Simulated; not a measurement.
# C4N: the cost of one run

Program: an electronic-structure code. Level of theory: DFT PBE+D3(BJ), scalar-relativistic, plane waves, PAW. These are calculated values, not measurements.

## 1. Starting point

Conventional cell: a = 2.466 Å, b = 2.466 Å, c = 28.000 Å, α = 90.00°, β = 90.00°, γ = 120.00°. C (site symmetry -6m2) is surrounded by 3 C at 1.42 Å.

As a file:

```cif
data_structure
_symmetry_space_group_name_H-M 'P 1'
_symmetry_Int_Tables_number 1
_cell_length_a 2.4657
_cell_length_b 2.4657
_cell_length_c 28.0000
_cell_angle_alpha 90.000
_cell_angle_beta 90.000
_cell_angle_gamma 120.000
_cell_volume 147.43
loop_
_atom_site_label
_atom_site_type_symbol
_atom_site_fract_x
_atom_site_fract_y
_atom_site_fract_z
_atom_site_occupancy
C1 C 0.33333 0.66667 0.50000 1
C2 C 0.66667 0.33333 0.50000 1
```

This sheet was relaxed beforehand with the same method; its gap on the mesh is none (metal).

## 3. Setting up the map

Atoms count from 1 in the order of the input.

N2 is moved over the surface cell; relaxed at each place: the height of the adsorbate's atoms; substrate rigid; the origin of the map has the adsorbate above C1.

- position of N9 along the first surface vector, from above C1: 6 values from 0.000 to 0.833, periodic
- position of N9 along the second surface vector, from above C1: 6 values from 0.000 to 0.833, periodic

Relaxed at each point: the height of the adsorbate's atoms; substrate rigid. Points are written as (first, second).

The two vectors of the plane (Å): (2.466, 0.000, 0.000); (-1.233, 2.135, 0.000).

(The set-up runs are not shown.)

## 4. The run at (0/6, 2/6) of the map's two axes

Contents of input.yaml:

```yaml
crystal:
  lattice:
    - [4.9314379154, 0.0, 0.0]
    - [-2.4657189577, 4.2707505119, 0.0]
    - [0.0, 0.0, 16.6]
  atoms:
    - { symbol: C, position: [0.1666666667, 0.3333333333, 0.2409638554] }
    - { symbol: C, position: [0.1666666667, 0.8333333333, 0.2409638554] }
    - { symbol: C, position: [0.6666666667, 0.3333333333, 0.2409638554] }
    - { symbol: C, position: [0.6666666667, 0.8333333333, 0.2409638554] }
    - { symbol: C, position: [0.3333333333, 0.1666666667, 0.2409638554] }
    - { symbol: C, position: [0.3333333333, 0.6666666667, 0.2409638554] }
    - { symbol: C, position: [0.8333333333, 0.1666666667, 0.2409638554] }
    - { symbol: C, position: [0.8333333333, 0.6666666667, 0.2409638554] }
    - { symbol: "N", position: [0.1666666667, 0.5, 0.3289156627] }
    - { symbol: "N", position: [0.1666666667, 0.5, 0.3951807229] }
basis:
  ecutwfc: 420
kpoints:
  mp_grid: { grid: [6, 6, 1] }
hamiltonian:
  xc: pbe
  dispersion: d3bj
scf:
  occupations: { method: gaussian, width: 0.1 }
output:
  forces: true
  eigenvalues: true
  write_density: true
  write_potential: true
  elf: true
  volumetric_format: npy
relax:
  adjacent_minimum: "off"
  f_tol: 0.025
  max_steps: 16
  constraints: [{ sites: [0, 1, 2, 3, 4, 5, 6, 7] }, { sites: [8, 9], fix: xy }]
efield:
  axis: 3
  dipole_correction: true
  ramp_width: 0.04
```

On the command line:

```
> dft run input.yaml --threads 1 --pin off --max-ram 3072MiB --backend cpu --events-out ev --progress --plain --runs-dir out
```

Q: Estimate wall time and peak memory on 1 thread of Intel Xeon Platinum 8488C (Sapphire Rapids), shared host.

About 2.3 min, with a peak of 0.57 GiB.
